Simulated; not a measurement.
# CH7B2NO: the cost of one run

All numbers are computed with the Python package of the program. Level of theory: PBE+D3(BJ)/def2-SVPD.

## (1) The structure

Bond lengths: B1–C2 1.534 Å, C2–N3 1.434 Å, C2–B4 1.591 Å, B4–O5 1.445 Å, B1–H6 1.198 Å, B1–H7 1.227 Å, C2–H8 1.085 Å, N3–H9 1.048 Å, N3–H10 1.087 Å, B4–H11 1.210 Å, O5–H12 0.978 Å. Angles (14 of 16 angles, heavy atoms first): B1–C2–N3 109.2°, B1–C2–B4 111.9°, N3–C2–B4 107.3°, C2–B4–O5 123.3°, B1–C2–H8 109.5°, N3–C2–H8 108.5°, B4–C2–H8 110.4°, C2–B1–H6 124.1°, C2–B1–H7 121.2°, C2–N3–H9 110.9°, C2–N3–H10 109.8°, C2–B4–H11 116.8°, O5–B4–H11 119.5°, B4–O5–H12 106.8°.

No structure file is read: the coordinates are typed or built in the script.

## (2) The script

The input, ip_ch7b2no.py:

```python
import dft


def single_point(molecule, charge=0, unpaired=0):
    calc = (
        molecule.calculation()
        .basis(gaussian="def2-SVPD")
        .functional("PBE", dispersion="d3bj")
    )
    if charge:
        calc = calc.charge(charge)
    if unpaired:
        calc = calc.spin("collinear", total=unpaired)
    return calc.run(threads=1, pin="off").report["free_energy_ev"]


def main() -> None:
    mol = (
        dft.Crystal.molecule()
        .atom("B", (-0.9676, 0.73, 0.832))
        .atom("C", (0.0282, -0.3568, 0.4066))
        .atom("N", (1.3613, 0.0902, 0.6879))
        .atom("B", (-0.0502, -0.6557, -1.1542))
        .atom("O", (0.2031, 0.3434, -2.1666))
        .atom("H", (-1.8566, 0.5555, 1.6152))
        .atom("H", (-0.9192, 1.8585, 0.352))
        .atom("H", (-0.1582, -1.2616, 0.9748))
        .atom("H", (2.0575, -0.6736, 0.5122))
        .atom("H", (1.4829, 0.2327, 1.7587))
        .atom("H", (-0.4682, -1.7437, -1.4807))
        .atom("H", (-0.6359, 0.8259, -2.3037))
    )

    parent = single_point(mol, 0, 0)
    cation = single_point(mol, 1, 1)
    print(f"E(N)   = {parent:.5f} eV")
    print(f"E(N-1) = {cation:.5f} eV  (1 unpaired)")
    print(f"vertical ionisation energy {cation - parent:.3f} eV")
    anion = single_point(mol, -1, 1)
    print(f"E(N+1) = {anion:.5f} eV  (1 unpaired)")
    print(f"vertical electron affinity {parent - anion:.3f} eV" + ("" if anion < parent else " (unbound in this basis)"))
    print(f"fundamental gap IP - EA = {cation + anion - 2 * parent:.3f} eV")


if __name__ == "__main__":
    main()
```

## (3) The calls as engine input

The engine receives this input (first run):

```yaml
crystal:
  periodic: [false, false, false]
  atoms:
    - { symbol: B, position_ang: [-0.9676, 0.73, 0.832] }
    - { symbol: C, position_ang: [0.0282, -0.3568, 0.4066] }
    - { symbol: "N", position_ang: [1.3613, 0.0902, 0.6879] }
    - { symbol: B, position_ang: [-0.0502, -0.6557, -1.1542] }
    - { symbol: O, position_ang: [0.2031, 0.3434, -2.1666] }
    - { symbol: H, position_ang: [-1.8566, 0.5555, 1.6152] }
    - { symbol: H, position_ang: [-0.9192, 1.8585, 0.352] }
    - { symbol: H, position_ang: [-0.1582, -1.2616, 0.9748] }
    - { symbol: H, position_ang: [2.0575, -0.6736, 0.5122] }
    - { symbol: H, position_ang: [1.4829, 0.2327, 1.7587] }
    - { symbol: H, position_ang: [-0.4682, -1.7437, -1.4807] }
    - { symbol: H, position_ang: [-0.6359, 0.8259, -2.3037] }
basis:
  gaussian:
    orbitals: def2-SVPD
hamiltonian:
  xc: pbe
  dispersion: d3bj
```

## (4) The run

Command:

```sh
python ip_ch7b2no.py
```

Q: Estimate wall time and peak memory on 1 thread of Arm Neoverse V2, shared host.

About 41 s, with a peak of 0.48 GiB.
